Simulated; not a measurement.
H7NSSiSn, SMILES S[SiH2][NH][SnH3], vertical energies of changing the electron count

Computed with the DFT code, driven from Python.

The script, `ip_h7nssisn.py`:
```python
"""Vertical ionisation energy of H7NSSiSn."""

import dft

BASIS_SET = "def2-TZVP"
FUNCTIONAL = "b3lyp"


def energy_of(molecule, charge=0, unpaired=0):
    calc = molecule.calculation().basis(gaussian=BASIS_SET).functional(FUNCTIONAL)
    if charge:
        calc = calc.charge(charge)
    if unpaired:
        calc = calc.spin("collinear", total=unpaired)
    report = calc.run(threads=1).report
    if report["published_state_doubts"]:
        print("  doubts:", report["published_state_doubts"])
    return report["free_energy_ev"]

GEOMETRY = """
S    -1.19920    2.08940    0.89810
Si    0.42900    0.82050    1.15390
N    -0.09470   -0.87310    0.85800
Sn   -0.16970   -1.12650   -1.16900
H    -1.24440    1.94290   -0.52580
H     0.91840    0.97090    2.53490
H     1.54310    1.20250    0.23780
H     0.77640   -1.45580    1.17020
H    -1.68130   -0.30650   -1.69240
H     1.16590   -0.47480   -1.94620
H    -0.37810   -2.84650   -1.49890
"""

mol = dft.Crystal.molecule()
for line in GEOMETRY.strip().splitlines():
    symbol, *xyz = line.split()
    mol = mol.atom(symbol, [float(v) for v in xyz])

# delta-SCF style differences, no relaxation
parent = energy_of(mol, 0, 0)
cation = energy_of(mol, 1, 1)
print(f"E(N)   = {parent:.5f} eV")
print(f"E(N-1) = {cation:.5f} eV  (1 unpaired)")
print(f"vertical ionisation energy {cation - parent:.3f} eV")
```

```console
$ python ip_h7nssisn.py
E(N)   = -26153.40204 eV
E(N-1) = -26143.98832 eV  (1 unpaired)
vertical ionisation energy 9.414 eV
```

At this unrelaxed geometry removing an electron costs 9.41 eV.

Total energies depend on the basis set; only differences at equal settings carry meaning. The geometry is a force-field or estimated start, not a minimum of this method, and the basis set is short of its limit. All parts are taken at fixed geometry, without zero-point energy. At an unrelaxed start these energies can be a whole eV from those at the minimum, and a small affinity can change sign. def2 sets replace the cores of elements past krypton by effective core potentials. b3lyp holds the VWN-RPA fit, as in Gaussian; the form of ORCA and Turbomole is b3lyp5. Finished in 73 s on 1 thread of Arm Neoverse V1, with other jobs on the host, peak memory 0.78 GiB.
